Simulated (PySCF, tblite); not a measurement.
# C₄H₉FGe: geometry, infrared bands and NMR shifts

Aim: predict the infrared bands and NMR shifts of C₄H₉FGe (`[CH3][Ge@H]1[CH2][C@@H](F)[CH2]1`).

Computed with tblite 0.8.0 and PySCF 2.14.0, with density-fitted response routines of our own, on a single molecule in the gas phase. Atoms count from 0, in the outputs and in this text.

## Step 1: The starting structure

15 atoms, charge 0, multiplicity 1; geometry from: force field or distance geometry start.

Bonds of the start (Å): C0–Ge1 1.93, Ge1–C2 1.92, C2–C3 1.52, C3–F4 1.40, C3–C5 1.50, C5–Ge1 1.93, C0–H6 1.10, C0–H7 1.12, C0–H8 1.10, Ge1–H9 1.52, C2–H10 1.10, C2–H11 1.13, C3–H12 1.10, C5–H13 1.10, C5–H14 1.11.

## Step 2: Relaxing the molecule with GFN2-xTB

Job settings and geometry (Å):

```
{"job": {"kind": "relax", "xc": "GFN2-xTB", "basis": "xTB"}, "charge": 0, "multiplicity": 1}
C      2.174900     0.050800     0.415500
Ge     0.618400    -0.096000    -0.718800
C     -0.840200    -1.168100    -0.087300
C     -1.599700     0.062300     0.380200
F     -1.501600     0.152000     1.778200
C     -0.823400     1.129500    -0.328800
H      2.742700    -0.894800     0.384800
H      2.824600     0.852200    -0.020100
H      1.978300     0.340600     1.458800
H      0.965700    -0.289800    -2.191000
H     -0.651900    -1.891300     0.718800
H     -1.354500    -1.669600    -0.953200
H     -2.661300    -0.004200     0.091900
H     -1.334900     1.438400    -1.257900
H     -0.541500     1.995900     0.307000
```

Launch:

```sh
> OMP_NUM_THREADS=1 python probes_run.py task.json out
```

One launch serves the whole session: the jobs run in the order shown.

Standard output:

```text
step      E/eV     max force
  0    -537.66965    2.114
  1    -537.83799    0.634
  2    -537.88168    0.490
  3    -537.93191    0.626
  4    -537.97144    0.521
  5    -537.99211    0.346
  6    -538.00371    0.262
  7    -538.01306    0.246
  8    -538.01954    0.197
  9    -538.02286    0.120
 10    -538.02426    0.093
 11    -538.02530    0.077
 12    -538.02640    0.074
 13    -538.02717    0.056
 14    -538.02755    0.043
 15    -538.02776    0.034
 16    -538.02798    0.034
 17    -538.02822    0.042
 18    -538.02849    0.046
 19    -538.02876    0.046
 20    -538.02909    0.057
 21    -538.02956    0.085
 22    -538.03017    0.087
 23    -538.03081    0.073
 24    -538.03134    0.070
 25    -538.03182    0.068
 26    -538.03245    0.109
 27    -538.03346    0.132
 28    -538.03501    0.112
 29    -538.03683    0.102
 30    -538.03846    0.094
 31    -538.03999    0.152
 32    -538.04157    0.174
 33    -538.04321    0.139
 34    -538.04449    0.090
 35    -538.04516    0.073
 36    -538.04562    0.088
 37    -538.04601    0.059
 38    -538.04661    0.043
 39    -538.04691    0.046
 40    -538.04732    0.056
 41    -538.04770    0.066
 42    -538.04822    0.062
 43    -538.04872    0.055
 44    -538.04917    0.062
 45    -538.04955    0.057
 46    -538.04993    0.053
 47    -538.05032    0.060
 48    -538.05063    0.050
 49    -538.05087    0.037
 50    -538.05110    0.045
 51    -538.05143    0.067
 52    -538.05188    0.081
 53    -538.05237    0.065
 54    -538.05277    0.051
 55    -538.05305    0.046
 56    -538.05332    0.061
 57    -538.05366    0.071
 58    -538.05402    0.054
 59    -538.05426    0.033
 60    -538.05438    0.028
 61    -538.05445    0.032
 62    -538.05450    0.024
 63    -538.05454    0.013
 64    -538.05455    0.011
 65    -538.05456    0.010
 66    -538.05457    0.009
```

Step by step: (not every step is listed)

```csv
step,energy from step 0 (eV),largest force (eV/Å)
0,0.0000,2.1135
1,-0.1683,0.6345
2,-0.2120,0.4903
3,-0.2623,0.6262
4,-0.3018,0.5212
5,-0.3225,0.3459
6,-0.3341,0.2622
7,-0.3434,0.2456
8,-0.3499,0.1967
13,-0.3575,0.0557
18,-0.3588,0.0457
23,-0.3612,0.0727
28,-0.3654,0.1121
33,-0.3736,0.1392
38,-0.3770,0.0435
43,-0.3791,0.0550
48,-0.3810,0.0495
53,-0.3827,0.0652
58,-0.3844,0.0541
61,-0.3848,0.0324
62,-0.3848,0.0236
63,-0.3849,0.0128
64,-0.3849,0.0108
65,-0.3849,0.0099
66,-0.3849,0.0094
```

Close pairs (by a distance rule), those that changed most:

```
  bond  before (Å)  after (Å)  change (Å)
Ge1–C2       1.917      2.002      +0.085
Ge1–C5       1.932      2.003      +0.071
C0–Ge1       1.932      1.978      +0.046
C2–H11       1.125      1.087      -0.038
 C0–H7       1.120      1.086      -0.034
 C3–C5       1.498      1.528      +0.030
C5–H14       1.111      1.087      -0.024
C5–H13       1.105      1.087      -0.017
```

The end geometry stands in the next job.

## Step 3: Infrared spectrum with GFN2-xTB

Job settings and geometry (Å):

```
{"job": {"kind": "ir", "xc": "GFN2-xTB", "basis": "xTB"}, "charge": 0, "multiplicity": 1}
C      2.180852     0.046706     0.472694
Ge     0.658071    -0.092759    -0.781362
C     -0.882272    -1.213820    -0.164829
C     -1.502235     0.057604     0.414141
F     -1.009997     0.212645     1.702684
C     -0.876813     1.150634    -0.451975
H      2.795199    -0.848030     0.434421
H      2.802488     0.904493     0.233861
H      1.792655     0.163369     1.480146
H      1.111622    -0.269132    -2.227381
H     -0.755143    -1.991648     0.583397
H     -1.492616    -1.601666    -0.976619
H     -2.593870     0.070964     0.508294
H     -1.484158     1.332505    -1.335195
H     -0.748196     2.086124     0.085809
```

Standard output:

```text
mode    cm-1     km/mol
  1      82.9      3.34
  2     123.2      0.07
  3     134.3      0.17
  4     145.4      2.98
  5     337.7     10.39
  6     400.3      9.38
  7     471.2      7.48
  8     502.2     50.63
  9     563.8     75.30
 10     569.9     54.08
 11     577.1     30.67
 12     691.5     15.73
 13     752.4     84.62
 14     776.8     22.48
 15     782.2     73.37
 16     816.2    131.93
 17     897.7    113.69
 18     963.2     32.77
 19     987.9      0.71
 20    1059.5      0.51
 21    1137.6     14.60
 22    1150.0     10.88
 23    1182.9      3.56
 24    1241.6     11.33
 25    1293.5     26.51
 26    1305.4      4.98
 27    1429.5      4.50
 28    1436.1      3.18
 29    1441.5      0.65
 30    1447.2      0.29
 31    1828.2    526.47
 32    2909.7     96.96
 33    3003.3      1.87
 34    3007.6     59.69
 35    3013.7     31.17
 36    3014.4     21.98
 37    3021.7      6.76
 38    3024.9     30.82
 39    3031.3     16.39
```

Which atoms move in the most intense modes:

```
cm⁻¹  km/mol                                 atoms
 564    75.3            C5 30 %, C2 30 %, Ge1 14 %
 752    84.6             C5 25 %, C2 25 %, C3 11 %
 782    73.4             H7 34 %, H6 34 %, C0 15 %
 816   131.9    H8 38 %, C0 16 %, H6 14 %, H7 14 %
 898   113.7  C3 26 %, F4 25 %, H13 16 %, H11 16 %
1828   526.5                               H9 98 %
2910    97.0                              H12 93 %
3008    59.7                    H11 49 %, H13 42 %
```

## Step 4: Nuclear shieldings: PBE0/pcSseg-1

Same as in step 3 but for these lines:

```diff
@@ -1,2 +1,2 @@
-{"job": {"kind": "ir", "xc": "GFN2-xTB", "basis": "xTB"}, "charge": 0, "multiplicity": 1}
+{"job": {"kind": "nmr", "xc": "PBE0", "basis": "pcSseg-1"}, "charge": 0, "multiplicity": 1}
 C      2.180852     0.046706     0.472694
```

Level: GIAO PBE0/pcSseg-1 NMR shielding, non-relativistic, gas phase.

Standard output:

```text
coarse grid: 55688 points
cycle   1  E = -2333.7593266423  dE = -1.501e-01  |g| = 1.022e+00  |ddm| = 3.446e+00
cycle   2  E = -2333.6951747501  dE =  6.415e-02  |g| = 1.156e+00  |ddm| = 1.252e+00
cycle   3  E = -2333.8704737749  dE = -1.753e-01  |g| = 1.001e-01  |ddm| = 7.986e-01
cycle   4  E = -2333.8717933325  dE = -1.320e-03  |g| = 4.531e-02  |ddm| = 8.807e-02
cycle   5  E = -2333.8720695292  dE = -2.762e-04  |g| = 6.437e-03  |ddm| = 3.177e-02
cycle   6  E = -2333.8720781170  dE = -8.588e-06  |g| = 1.950e-03  |ddm| = 7.871e-03
final grid: 117824 points
cycle   7  E = -2333.8721281330  dE =  7.523e-07  |g| = 2.634e-03  |ddm| = 4.864e-03
cycle   8  E = -2333.8721262394  dE =  1.894e-06  |g| = 3.824e-03  |ddm| = 5.864e-03
cycle   9  E = -2333.8721300144  dE = -3.775e-06  |g| = 2.859e-04  |ddm| = 3.323e-03
cycle  10  E = -2333.8721300278  dE = -1.343e-08  |g| = 5.070e-05  |ddm| = 2.604e-04
cycle  11  E = -2333.8721300282  dE = -3.506e-10  |g| = 3.522e-06  |ddm| = 3.393e-05
converged SCF energy = -2333.8721300282

GIAO shielding tensors (ppm)
atom      isotropic    diamagn.    paramagn.     s11        s22        s33       span
  0 C      186.345     250.918     -64.573    181.872    183.530    193.632     11.760
  1 Ge    1350.141    2754.893   -1404.752   1271.810   1388.143   1390.469    118.659
  2 C      155.171     251.495     -96.324    133.467    150.628    181.418     47.950
  3 C       88.066     245.483    -157.417     60.251     74.114    129.833     69.582
  4 F      353.992     477.241    -123.249    312.901    369.487    379.589     66.688
  5 C      155.081     251.512     -96.431    133.395    150.536    181.313     47.918
  6 H       31.032      28.984       2.049     26.182     27.583     39.332     13.149
  7 H       31.028      28.980       2.048     26.179     27.573     39.332     13.153
  8 H       30.662      30.971      -0.308     24.868     29.734     37.385     12.516
  9 H       26.293      28.756      -2.463     19.960     21.367     37.552     17.592
 10 H       29.926      30.769      -0.843     26.218     26.586     36.975     10.757
 11 H       29.772      30.909      -1.137     26.385     27.295     35.637      9.252
 12 H       26.182      29.749      -3.567     22.146     25.729     30.670      8.525
 13 H       29.772      30.905      -1.133     26.379     27.303     35.634      9.255
 14 H       29.917      30.750      -0.833     26.209     26.562     36.980     10.771
```

It took 43 s on 1 thread of Arm Neoverse N1, shared host; peak memory 0.72 GiB.

The references, computed at this level on geometries of the same kind, shield at (ppm): 1H TMS 31.72, 13C TMS 186.9, 19F CFCl3 170.9, 73Ge GeMe4 1331. Their shielding less the atom's gives the shift. The references are single molecules in the gas phase, so shifts against H2O, NH3, PH3, H3PO4 or CFCl3 are not on the usual liquid scales and can be off by tens of ppm. Atoms listed in one row are averaged.

```csv
atoms,environment,σ (ppm),δ (ppm)
C3,sp3 CH bonded to F,88.1,98.9
"C2, C5",sp3 CH2 bonded to Ge,155.1,31.8
C0,methyl carbon bonded to Ge,186.3,0.6
H12,hydrogen on an sp3 CH bonded to F,26.18,5.54
H9,"hydrogen on a germanium bonded to 3 C, in a 4-membered ring",26.29,5.42
"H11, H13",hydrogen on an sp3 CH2 bonded to Ge,29.77,1.94
"H10, H14",hydrogen on an sp3 CH2 bonded to Ge,29.92,1.80
"H6, H7, H8",hydrogen on a methyl carbon bonded to Ge,30.91,0.81
Ge1,"germanium bonded to 3 C, H, in a 4-membered ring",1350,-19
F4,fluorine on an sp3 carbon,354.0,-183.0
```

The run also stored atomic charges by several schemes (e):

```csv
atoms,Mulliken,IAO,Hirshfeld,ESP fit
C0,-0.54,-0.67,-0.20,-0.71
Ge1,0.50,0.76,0.38,0.79
"C2, C5",-0.41,-0.53,-0.17,-0.76
C3,0.14,0.19,0.05,0.62
F4,-0.34,-0.34,-0.11,-0.32
```

Mayer bond orders: C0–Ge1 1.01, Ge1–C2 0.93, C2–C3 0.97, C3–F4 0.84, C3–C5 0.98, C5–Ge1 0.93.

Ring of atoms Ge1, C2, C3, C5: NICS(0) 0.6, NICS(1) -1.4, NICS(1)zz 4.2 ppm (means of both faces).

## Step 5: Outcome

| quantity | value |
| --- | --- |
| strongest single infrared mode (GFN2-xTB) | 1828 cm⁻¹, 526 km/mol |
| zero-point energy (GFN2-xTB) | 72.3 kcal/mol |
| 13C shifts against TMS (PBE0/pcSseg-1, means over atoms taken as alike) | 98.9, 31.8, 0.6 ppm |
| 1H shifts against TMS (PBE0/pcSseg-1, means over atoms taken as alike) | 5.54, 5.42, 1.94, 1.80, 0.81 ppm |
| 73Ge shifts against GeMe4 (PBE0/pcSseg-1) | -19 ppm |
| 19F shifts against CFCl3 (PBE0/pcSseg-1) | -183.0 ppm |

What this shows: Over 66 steps the energy fell by 0.385 eV; of the close pairs, Ge1–C2 changed most, 1.917 to 2.002 Å. No mode is imaginary among the 39: a minimum at this level. The strongest single mode, at 1828 cm⁻¹, moves mainly H9. Unscaled tight-binding wavenumbers are off by several per cent, some by more. Its intensities can rank the bands wrongly. The most deshielded carbon is C3 (sp3 CH bonded to F), at 98.9 ppm: pulled downfield by the heteroatom. The most deshielded hydrogen is H12 (hydrogen on an sp3 CH bonded to F), at 5.54 ppm: its carbon carries F, which withdraws density. At PBE0/pcSseg-1: Shielding is most anisotropic at Ge1 (span 119 ppm, paramagnetic term -1405 ppm). Spin-orbit coupling is left out, which matters for shieldings and couplings at and beside the heavy atoms.
